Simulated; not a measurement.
# AuS3: one candidate structure, part 3 of 3

Where does AuS3 go from the start given, Na3As type (P6_3/mmc, No. 194)?

DFT PBE, scalar-relativistic, plane waves, PAW. The steps go on from the part before.

### 4 The relaxation


input.yaml

```yaml
crystal:
  lattice:
    - [4.3487933419, 0.0, 0.0]
    - [-2.174396671, 3.7661655099, 0.0]
    - [0.0, 0.0, 10.4221296746]
  atoms:
    - { symbol: S, position: [0.0, 0.0, 0.25] }
    - { symbol: S, position: [0.0, 0.0, 0.75] }
    - { symbol: S, position: [0.3333333333, 0.6666666667, 0.4764859269] }
    - { symbol: S, position: [0.6666666667, 0.3333333333, 0.9764859269] }
    - { symbol: S, position: [0.3333333333, 0.6666666667, 0.0235140731] }
    - { symbol: S, position: [0.6666666667, 0.3333333333, 0.5235140731] }
    - { symbol: Au, position: [0.3333333333, 0.6666666667, 0.25] }
    - { symbol: Au, position: [0.6666666667, 0.3333333333, 0.75] }
basis:
  ecutwfc: 420
kpoints:
  mp_grid: { grid: [12, 12, 4] }
hamiltonian:
  xc: pbe
scf:
  occupations: { method: gaussian, width: 0.1 }
output:
  forces: true
  stress: true
  eigenvalues: true
  write_density: true
  write_potential: true
  elf: true
  volumetric_format: npy
relax:
  adjacent_minimum: "off"
  f_tol: 0.01
  max_steps: 80
  cell: { stress_tol: 0.05 }
```

On the command line:

```sh
$ dft run input.yaml --threads 1 --pin off --max-ram 2560MiB --backend cpu --events-out ev --progress --plain --runs-dir out
```

What it wrote:

```text
Warning: RAYON_NUM_THREADS=1 ignored (pool sized by the plan → 1); use --threads N
Engine: dft, x86_64-unknown-linux-gnu
Pseudopotentials: kind: paw
Pseudopotential: S, paw, valence charge 6, recommended cutoff 420 eV (normal), S.paw
Pseudopotential: Au, paw, valence charge 19, recommended cutoff 420 eV (normal), Au.paw
Functional definition: PBE
  parameter kappa = 0.804
  parameter beta = 0.06672455060314922
  exchange = pbe_x(kappa = kappa, mu = beta*pi^2/3)
  correlation = pbe_c(beta = beta)
Crystal: 8 atoms, lattice volume = 170.697 Å³
Basis set: ecut = 420 eV, 3365 PW (Γ), exchange–correlation on 60×60×144 points (8 copies of the dense FFT grid, shifted against one another)
Bands: 45, of which v1, the nominal top of the filled ones, is band 37 counted from 1 (36 counted from 0)
Symmetry: 24 space group operations
Space group: P63/mmc (ITA 194), of the structure as read, at distance tolerance 5.5e-5 Å
k-points: 57 of 576
Non-local potential: S, projectors of the file, l = 0: 2, l = 1: 2, l = 2: 2
Non-local potential: Au, projectors of the file, l = 0: 3, l = 1: 2, l = 2: 2, l = 3: 1
PAW form: soft (Blöchl's): semilocal exchange-correlation on the pseudo side does not see the compensation charge
PAW one-centre angular grid: S, 110 points (default); XC on 64 Gauss nodes
PAW one-centre angular grid: Au, 590 points (default); XC on 64 Gauss nodes
Initial density: superposition of atomic densities (neutral atoms: chi_scale 0, normalization atom), corrected by the library's trained network
Initial wavefunctions: pseudopotential atomic-orbital guess
Functional: x = pbe(κ = 0.804, μ = 0.2195149727645171), c = pbe(β = 0.06672455060314922)
SCF iter   1: F=—  HF=-31707.051284 eV  |F-HF|=—  |Δ(HF+E_count)|=         —  Δρ=4.99e-3  dr2=3.40e-2  ethr=1.77e-3  ⟨swp⟩=7.0  Hψ=10296  notcnv=0
preconditioner: auto → LDOS  [metal: Δε(μ)=0.035 eV  Ē_g=8.152 eV  σ=0.100 eV  W_gap=0.19  n_scr=36 (ndim 8)  ℏωp=21.6 eV  f_vac=0.021  D(μ)=3.00/eV (n_scr^D=22)  β→1.0]
SCF iter   2: F=—  HF=-31707.048393 eV  |F-HF|=—  |Δ(HF+E_count)|=   2.89e-3  Δρ=1.61e-3  dr2=7.83e-3  ethr=4.59e-5  ⟨swp⟩=2.1  Hψ=4618  notcnv=0
SCF iter   3: F=—  HF=-31707.046909 eV  |F-HF|=—  |Δ(HF+E_count)|=   1.48e-3  Δρ=1.83e-4  dr2=6.80e-5  ethr=1.06e-5  ⟨swp⟩=2.5  Hψ=4072  notcnv=0
SCF iter   4: F=—  HF=-31707.046733 eV  |F-HF|=—  |Δ(HF+E_count)|=   1.76e-4  Δρ=6.02e-5  dr2=4.94e-6  ethr=9.19e-8  ⟨swp⟩=2.1  Hψ=4000  notcnv=0
SCF iter   5: F=—  HF=-31707.046732 eV  |F-HF|=—  |Δ(HF+E_count)|=   8.87e-7  Δρ=1.06e-5  dr2=1.74e-7  ethr=6.67e-9  ⟨swp⟩=2.0  Hψ=4439  notcnv=0
SCF iter   6: F=-31707.046733 eV  HF=-31707.046733 eV  |F-HF|=1.05e-8  |Δ(HF+E_count)|=   8.86e-8  Δρ=2.65e-6  dr2=7.81e-9  ethr=1.35e-10  ⟨swp⟩=13.2  Hψ=18104  notcnv=0
SCF 1 converged in 6 iterations: F = -31707.046733 eV  dr2 = 7.81e-9
relax step   1: F+E_penalty+E_count = -31707.04673252 eV  Δ(F+E_penalty+E_count) = +0.000e0 eV  max|allowed force component| = 6.214e-2 eV/Å  Δτ_max = 0.0000 Å  P = +0.134 GPa  Ω = 170.697 Å³  (6 SCF iters, dr2 threshold 1.00e-7 eV, accepted)
Crystal: 8 atoms, lattice volume = 171.645 Å³
Basis set: ecut = 420 eV, 3389 PW (Γ), exchange–correlation on 60×60×144 points (8 copies of the dense FFT grid, shifted against one another)
Initial density: handed on by an earlier stage of this run
Initial wavefunctions: those handed on with the density
iter 1 solved again at ethr=1.53e-6 eV; its pass at ethr=3.10e-3 eV (dr2=1.13e-3 eV) is discarded
SCF iter   1: F=—  HF=-31707.049675 eV  |F-HF|=—  |Δ(HF+E_count)|=         —  Δρ=9.68e-4  dr2=7.96e-4  ethr=1.53e-6  ⟨swp⟩=2.5  Hψ=11571  notcnv=0
preconditioner: auto → LDOS  [metal: Δε(μ)=0.002 eV  Ē_g=8.145 eV  σ=0.100 eV  W_gap=0.01  n_scr=36 (ndim 8)  ℏωp=21.6 eV  f_vac=0.021  D(μ)=3.34/eV (n_scr^D=24)  β→1.0]
SCF iter   2: F=—  HF=-31707.049502 eV  |F-HF|=—  |Δ(HF+E_count)|=   1.73e-4  Δρ=2.03e-4  dr2=5.44e-5  ethr=1.08e-6  ⟨swp⟩=2.0  Hψ=4179  notcnv=0
SCF iter   3: F=—  HF=-31707.049400 eV  |F-HF|=—  |Δ(HF+E_count)|=   1.03e-4  Δρ=5.38e-5  dr2=5.16e-6  ethr=7.35e-8  ⟨swp⟩=2.0  Hψ=4227  notcnv=0
SCF iter   4: F=-31707.049398 eV  HF=-31707.049398 eV  |F-HF|=8.61e-9  |Δ(HF+E_count)|=   1.97e-6  Δρ=6.53e-6  dr2=5.91e-8  ethr=3.26e-10  ⟨swp⟩=8.4  Hψ=19031  notcnv=0
SCF 2 converged in 4 iterations: F = -31707.049398 eV  dr2 = 5.91e-8
relax step   2: F+E_penalty+E_count = -31707.04939764 eV  Δ(F+E_penalty+E_count) = -2.665e-3 eV  max|allowed force component| = 8.996e-3 eV/Å  Δτ_max = 0.0154 Å  P = +0.053 GPa  Ω = 171.645 Å³  energy of the carried Pulay correction = -1.064e-4 eV  (4 SCF iters, dr2 threshold 2.41e-7 eV, accepted)
Crystal: 8 atoms, lattice volume = 171.805 Å³
iter 1 solved again at ethr=5.38e-8 eV; its pass at ethr=3.10e-3 eV (dr2=3.98e-5 eV) is discarded
SCF iter   1: F=—  HF=-31707.049524 eV  |F-HF|=—  |Δ(HF+E_count)|=         —  Δρ=1.36e-4  dr2=4.31e-5  ethr=5.38e-8  ⟨swp⟩=2.4  Hψ=10954  notcnv=0
preconditioner: auto → LDOS  [metal: Δε(μ)=0.003 eV  Ē_g=8.140 eV  σ=0.100 eV  W_gap=0.02  n_scr=36 (ndim 8)  ℏωp=21.6 eV  f_vac=0.021  D(μ)=3.37/eV (n_scr^D=24)  β→1.0]
SCF iter   2: F=—  HF=-31707.049443 eV  |F-HF|=—  |Δ(HF+E_count)|=   8.10e-5  Δρ=5.38e-5  dr2=8.35e-6  ethr=5.38e-8  ⟨swp⟩=2.0  Hψ=3688  notcnv=0
SCF iter   3: F=—  HF=-31707.049442 eV  |F-HF|=—  |Δ(HF+E_count)|=   1.25e-6  Δρ=1.07e-5  dr2=2.00e-7  ethr=1.13e-8  ⟨swp⟩=2.3  Hψ=4233  notcnv=0
SCF iter   4: F=-31707.049442 eV  HF=-31707.049442 eV  |F-HF|=6.11e-10  |Δ(HF+E_count)|=   4.55e-8  Δρ=1.20e-6  dr2=2.09e-9  ethr=6.41e-11  ⟨swp⟩=8.5  Hψ=15562  notcnv=0
SCF 3 converged in 4 iterations: F = -31707.049442 eV  dr2 = 2.09e-9
relax step   3: F+E_penalty+E_count = -31707.04944153 eV  Δ(F+E_penalty+E_count) = -4.389e-5 eV  max|allowed force component| = 4.829e-3 eV/Å  Δτ_max = 0.0011 Å  P = +0.001 GPa  Ω = 171.805 Å³  energy of the carried Pulay correction = -1.242e-4 eV  (4 SCF iters, dr2 threshold 4.74e-8 eV, accepted)
Initial wavefunctions: pseudopotential atomic-orbital guess (no wavefunctions were taken with the density)
iter 1 solved again at ethr=2.93e-7 eV; its pass at ethr=3.10e-3 eV (dr2=2.17e-4 eV) is discarded
SCF iter   1: F=—  HF=-31707.049298 eV  |F-HF|=—  |Δ(HF+E_count)|=         —  Δρ=1.08e-4  dr2=4.56e-7  ethr=2.93e-7  ⟨swp⟩=3.0  Hψ=16643  notcnv=0
preconditioner: auto → LDOS  [metal: Δε(μ)=0.004 eV  Ē_g=8.140 eV  σ=0.100 eV  W_gap=0.02  n_scr=36 (ndim 8)  ℏωp=21.6 eV  f_vac=0.021  D(μ)=3.36/eV (n_scr^D=24)  β→1.0]
SCF iter   2: F=—  HF=-31707.049593 eV  |F-HF|=—  |Δ(HF+E_count)|=   2.95e-4  Δρ=3.24e-6  dr2=8.81e-9  ethr=6.17e-10  ⟨swp⟩=2.0  Hψ=4232  notcnv=0
SCF iter   3: F=—  HF=-31707.049593 eV  |F-HF|=—  |Δ(HF+E_count)|=   4.02e-9  Δρ=1.24e-6  dr2=2.80e-9  ethr=1.19e-11  ⟨swp⟩=2.0  Hψ=4587  notcnv=0
SCF iter   4: F=-31707.049593 eV  HF=-31707.049593 eV  |F-HF|=3.64e-12  |Δ(HF+E_count)|=  4.58e-10  Δρ=1.51e-7  dr2=3.59e-11  ethr=1.00e-12  ⟨swp⟩=6.3  Hψ=14980  notcnv=0
SCF 4 converged in 4 iterations: F = -31707.049593 eV  dr2 = 3.59e-11
relax step   4: F+E_penalty+E_count = -31707.04959314 eV  Δ(F+E_penalty+E_count) = -1.516e-4 eV  max|allowed force component| = 4.777e-3 eV/Å  Δτ_max = 0.0000 Å  P = +0.001 GPa  Ω = 171.805 Å³  stress off target by 4.61e-2 GPa  SCF on the basis re-selected at this cell (its energy is not comparable with the rows above)  (4 SCF iters)
basis re-selected at this cell: Δ(F+E_penalty+E_count) = -1.516e-4 eV, ΔP = -0.000 GPa vs the last step (what re-selecting the basis moved, of the pressure what is left beyond the Pulay correction that the steps carried, after the strain that the cell walked since its last selection, with what the two solves' SCF thresholds leave and, on support functions, any second-order correction that the steps lacked; it is no measure of the basis error at this ecutwfc). This SCF's stress stands 4.61e-2 GPa from its target on what of the cell is left free (relax.cell.stress_tol is 5.00e-2 GPa) and its largest allowed force component is 4.78e-3 eV/Å (relax.f_tol is 1.00e-2 eV/Å): within both
SCF converged after 4 iterations
Free energy (F): -31707.049593 eV
Harris-Foulkes:  -31707.049593 eV  (|F-HF|=3.64e-12)
Internal energy: -31707.032802 eV  (E = F + TS)
E sigma→0 (E₀):  -31707.041198 eV
Entropy (-TS):   -0.016791 eV (-2.099 meV/atom)
Fermi energy:    7.911420 eV
--- Per-component energies (eV) ---
  E_band       = -872.697314
  E_kinetic    = 1828.453830
  E_local      = -7068.792199  (includes V_loc(G=0)·N_el)
  E_nonlocal   = 320.588432
  E_hartree    = 2929.363512
  E_xc         = -1029.884413
  E_vxc        = -1063.472973  (∫ρ·V_xc dr)
  E_paw        = -23011.592283  (= ΣΔE_a)
  E_vpaw       = -748.204145  (= ΣTr[D̂ρ^β])
  E_aug_tail   = 0.002851  (compensation charges beyond the density's cutoff)
  E_ewald      = -5675.172532
  E_smearing   = -0.016791  (= −TS)
  E_closure    = 0.000000  (closes the sum)
  Σ components = -31707.049593   (vs F -31707.049593, Δ=0.00e0)
--- Forces (eV/Å), atoms counted from 1 ---
  atom   1  S      0.00000000    -0.00000000    -0.00000000
  atom   2  S     -0.00000000     0.00000000     0.00000000
  atom   3  S     -0.00000000    -0.00000000     0.00477708
  atom   4  S      0.00000000     0.00000000     0.00477708
  atom   5  S     -0.00000000    -0.00000000    -0.00477708
  atom   6  S      0.00000000     0.00000000    -0.00477708
  atom   7  Au    -0.00000000     0.00000000     0.00000000
  atom   8  Au     0.00000000    -0.00000000    -0.00000000
  max |Σ_I F_I| component: 1.30e-16 eV/Å
--- Stress (GPa, compression-positive) ---
       -0.022260       0.000000       0.000000
        0.000000      -0.022260       0.000000
        0.000000       0.000000       0.046060
  P = ⅓ Tr σ = 0.0005 GPa (0.005 kbar)
--- Band table (eV; the first three rows and the last of 57) ---
  k-point 0: bands = ["-98.4236", "-98.4236", "-50.0991", "-50.0991", "-49.7126", "-49.7126", "-49.7126", "-49.7126", "-7.4328", "-7.0794", "-5.0939", "-4.7126", "-3.5736", "-2.9914", "1.6925", "1.9856", "1.9856", "2.0072", "2.0072", "2.0860", "2.2664", "2.2664", "2.9330", "2.9330", "3.2065", "3.3093", "3.3093", "4.5203", "4.5203", "5.4193", "5.6541", "6.6213", "6.8565", "6.8848", "6.8848", "7.3246", "7.7793", "7.7793", "8.0938", "8.0938", "8.6127", "8.6127", "10.9513", "11.3048", "13.1059"]
  k-point 1: bands = ["-98.4236", "-98.4236", "-50.0991", "-50.0991", "-49.7126", "-49.7126", "-49.7126", "-49.7126", "-7.3895", "-7.1421", "-5.0192", "-4.7528", "-3.5073", "-3.0973", "1.7616", "1.9884", "1.9884", "2.0038", "2.0038", "2.0348", "2.3208", "2.3208", "2.7246", "2.7246", "3.4168", "3.5822", "3.5822", "4.3652", "4.3652", "4.7609", "6.1423", "6.7378", "6.7819", "7.0088", "7.0088", "7.2196", "7.5919", "7.5919", "8.2441", "8.2441", "8.5677", "8.5677", "11.0204", "11.2665", "13.2239"]
  k-point 2: bands = ["-98.4236", "-98.4236", "-50.0991", "-50.0991", "-49.7126", "-49.7126", "-49.7126", "-49.7126", "-7.2751", "-7.2751", "-4.8690", "-4.8690", "-3.3219", "-3.3219", "1.9064", "1.9064", "1.9957", "1.9957", "1.9957", "1.9957", "2.4792", "2.4792", "2.4792", "2.4792", "3.9910", "3.9910", "4.0003", "4.0003", "4.0003", "4.0003", "6.5416", "6.5416", "6.9862", "6.9862", "7.2885", "7.2885", "7.2885", "7.2885", "8.4376", "8.4376", "8.4376", "8.4376", "11.1585", "11.1585", "13.5766"]
  k-point 56: bands = ["-98.4236", "-98.4236", "-50.0991", "-50.0991", "-49.7131", "-49.7131", "-49.7129", "-49.7129", "-5.7887", "-5.7887", "-5.4206", "-5.4206", "-4.4787", "-4.4787", "1.2400", "1.2400", "1.4957", "1.4957", "2.1380", "2.1380", "2.9692", "2.9692", "3.0366", "3.0366", "3.4226", "3.4226", "3.4305", "3.4305", "4.1527", "4.1527", "5.3866", "5.3866", "7.0304", "7.0304", "7.0644", "7.0644", "7.1003", "7.1003", "8.8317", "8.8317", "9.8566", "9.8566", "12.7071", "12.7071", "13.9053"]
--- Relaxed structure (3 steps of the walk, 3 accepted, 1 SCFs on fresh bases) ---
  F+E_penalty+E_count = -31707.04959314 eV   max|allowed force component| = 4.777e-3 eV/Å   (the final SCF, on the basis selected at the relaxed cell)
  cell:  # Å, volume = 171.8048 Å³
    - [4.346941967473778, 2.8854835163031775e-11, -1.7614939825604766e-33]
    - [-2.173470983761878, 3.7645621725945735, 6.628186287890289e-34]
    - [-4.2215201468322746e-33, -6.030743066903249e-34, 10.498732686042914]
  atoms:
    - { symbol: S, position: [3.5071611329231624e-34, -1.704589579121335e-34, 0.25000000000000006] }
    - { symbol: S, position: [-8.073066523105389e-35, 6.1886263203358735e-46, 0.7500000000000002] }
    - { symbol: S, position: [0.33333333333333337, 0.6666666666666667, 0.47490487932054665] }
    - { symbol: S, position: [0.6666666666666667, 0.3333333333333334, 0.9749048793205467] }
    - { symbol: S, position: [0.33333333333333337, 0.6666666666666667, 0.02509512067945361] }
    - { symbol: S, position: [0.6666666666666667, 0.3333333333333334, 0.5250951206794537] }
    - { symbol: Au, position: [0.33333333333333337, 0.6666666666666667, 0.25000000000000006] }
    - { symbol: Au, position: [0.6666666666666667, 0.3333333333333334, 0.7500000000000002] }
```

It took 2.3 min on 1 thread of Intel Xeon Platinum 8259CL at 2.50GHz (Skylake/Cascade Lake), shared host; peak memory 0.64 GiB.

Relaxation path:

| step | E - E(step 1) (eV/cell) | largest force component (eV/Å) | pressure (GPa) | volume (Å³) |
| --- | --- | --- | --- | --- |
| 1 | 0.0000 | 0.0621 | 0.13 | 170.70 |
| 2 | -0.0027 | 0.0090 | 0.05 | 171.65 |
| 3 | -0.0027 | 0.0048 | 0.00 | 171.80 |
| 4 | -0.0029 | 0.0048 | 0.00 | 171.80 |

Step 1 is the start. Step 4 repeats the geometry before it on a plane-wave basis chosen anew for that cell, so its energy need not be comparable with the rows above.

|  | before | after | change |
| --- | --- | --- | --- |
| a (Å) | 4.349 | 4.347 | 0.0 % |
| b (Å) | 4.349 | 4.347 | 0.0 % |
| c (Å) | 10.422 | 10.499 | +0.7 % |
| volume (Å³/atom) | 21.34 | 21.48 | +0.6 % |
| shortest distance (Å) | 2.360 | 2.361 | 0.0 % |
| space group (0.01 Å) | P6_3/mmc | P6_3/mmc | same |

Forces and stress were held to the start's 24 operations: a distortion of lower symmetry was not tested.

Density in a lattice plane of the grid's cell (edges 4.35 and 10.50 Å, at 0.333 of the third edge), which holds S and Au.

Values in e/Å³, 12 rows by 6 columns:
```
 0.09  0.05  0.09  0.55  1.16  0.56
 0.10  0.09  0.11  0.48  1.52  0.48
 0.23  0.20  0.24  3.30 13.89  3.41
 0.10  0.09  0.11  0.49  1.60  0.50
 0.09  0.05  0.09  0.55  1.19  0.56
 0.18  0.17  0.19  0.87  0.67  0.86
 0.09  0.12  0.09  0.14  0.27  0.14
 0.11  0.19  0.11  0.03  0.02  0.03
 0.24  0.50  0.24  0.05  0.02  0.05
 0.10  0.19  0.11  0.03  0.02  0.03
 0.09  0.12  0.09  0.14  0.28  0.15
 0.18  0.18  0.19  0.88  0.68  0.87
```
Columns run along the first of these edges and rows up along the second, over one cell in 6 and 12 even steps from the bottom left corner. Atoms in the plane (fractional): S at (0.67, 0.97), S at (0.67, 0.53), Au at (0.67, 0.75).

ELF in the same plane.

Ten even steps from ' ' (0.01) to '@' (0.87):
```
::::::..++@@==--%%##
        ::##@@@@%%==
......  ..::----::::
::====::::==****++--
--==++----++##%%**--
::====::::==****++--
..........::------::
        ::##@@@@%%==
::::::..++@@==::%%##
::==++--**@@++--@@##
::====::--%%@@@@@@==
  ......  ::++**--  
........            
::----::..        ..
--------::        ..
::----::..        ..
........            
  ......  ::++**--  
::====::--%%@@@@@@==
::==++--**@@++--@@##
```
Columns run along the first of these edges and rows up along the second, over one cell in 10 and 20 even steps from the bottom left corner. Atoms in the plane (fractional): S at (0.67, 0.97), S at (0.67, 0.53), Au at (0.67, 0.75).

Both are smooth fields of the valence electrons: close to the nuclei they are not physical.

Maxima of ELF outside the ion cores: 0.94 beside S, off the lines to its neighbours, 0.8 Å from S; 0.87 in the shell around S, 0.7 Å from S; 0.86 on the S–Au line, 0.8 Å from S.

### 5 Changed: pseudopotentials.kind nc

input.yaml

```yaml
crystal:
  lattice:
    - [4.3469419675, 0.0, 0.0]
    - [-2.1734709838, 3.7645621726, 0.0]
    - [0.0, 0.0, 10.498732686]
  atoms:
    - { symbol: S, position: [0.0, 0.0, 0.25] }
    - { symbol: S, position: [0.0, 0.0, 0.75] }
    - { symbol: S, position: [0.3333333333, 0.6666666667, 0.4749048793] }
    - { symbol: S, position: [0.6666666667, 0.3333333333, 0.9749048793] }
    - { symbol: S, position: [0.3333333333, 0.6666666667, 0.0250951207] }
    - { symbol: S, position: [0.6666666667, 0.3333333333, 0.5250951207] }
    - { symbol: Au, position: [0.3333333333, 0.6666666667, 0.25] }
    - { symbol: Au, position: [0.6666666667, 0.3333333333, 0.75] }
basis:
  ecutwfc: 420
kpoints:
  mp_grid: { grid: [12, 12, 4] }
hamiltonian:
  xc: pbe
  pseudopotentials: { kind: nc }
scf:
  occupations: { method: gaussian, width: 0.1 }
output:
  forces: true
  eigenvalues: true
  stress: true
```

On the command line:

```sh
$ dft run input.yaml --threads 1 --pin off --max-ram 2560MiB --backend cpu --events-out ev --progress --plain --runs-dir out
```

What it wrote (excerpt; [...] marks lines left out):

```text
Warning: basis.ecutwfc = 420 eV is below the records' recommended 1034.032677 eV, and the density's cutoff is lower with it unless basis.ecutrho_ratio is high enough to keep the records' density cutoff: compare with a run at a higher cutoff
Warning: RAYON_NUM_THREADS=1 ignored (pool sized by the plan → 1); use --threads N
[...]
Pseudopotentials: kind: nc
Pseudopotential: S, nc, valence charge 6, recommended cutoff 770 eV (normal), S.nc.paw (PseudoDojo's, or run here from an input of PseudoDojo's: the run reads no file of this project's for it)
[...]
  atom   2  S     -0.00000000     0.00000000     0.00000000
  atom   3  S     -0.00000000     0.00000000     0.10276752
  atom   4  S      0.00000000    -0.00000000     0.10276752
  atom   5  S     -0.00000000     0.00000000    -0.10276752
  atom   6  S      0.00000000    -0.00000000    -0.10276752
  atom   7  Au     0.00000000     0.00000000     0.00000000
  atom   8  Au     0.00000000    -0.00000000     0.00000000
[...]
--- Stress (GPa, compression-positive) ---
        0.225716       0.000000       0.000000
       -0.000000       0.225716       0.000000
        0.000000       0.000000       1.141671
  P = ⅓ Tr σ = 0.5310 GPa (5.310 kbar)
--- Band table (eV; the first three rows and the last of 57) ---
[...]
```

Run time: 40 s. Hardware: 1 thread of Intel Xeon Platinum 8259CL at 2.50GHz (Skylake/Cascade Lake), shared host; peak memory 0.57 GiB.

```csv
run,ending,energy change,pressure (GPa),gap (eV),force (eV/Å),cycles,time
step 4,converged,-,0.0,0.00,0.00,-,2.3 min
variant,converged,not comparable,0.5,0.00,0.10,9,40 s
```

Total energies don't compare across a change of potentials; the pressure goes from 0.0 to 0.5 GPa and the largest force goes from 0.00 to 0.10 eV/Å. The cutoff is far under what these potentials recommend, so these values carry a basis error that can be large.

### 6 Results

The summary covers parts 1 to 3. Changes of volume or cell count from the first structure of part 1.

Formation energies count from the elements, computed with the same settings in runs not shown here.

```
                          quantity                                                                        value
                              cell  a = 4.347 Å, b = 4.347 Å, c = 10.499 Å, α = 90.00°, β = 90.00°, γ = 120.00°
                       space group                                                           P6_3/mmc (No. 194)
                            volume                                                                21.48 Å³/atom
                   gap on the mesh                                                                 none (metal)
formation energy from the elements                                                               +0.496 eV/atom
```

The space group stayed P6_3/mmc, and from the first guess the volume went from 23.59 to 21.48 Å³/atom. The formation energy of +0.50 eV/atom is positive, so the elements lie lower than this structure; another structure of the compound can lie lower. Spin-orbit coupling is left out for Au.
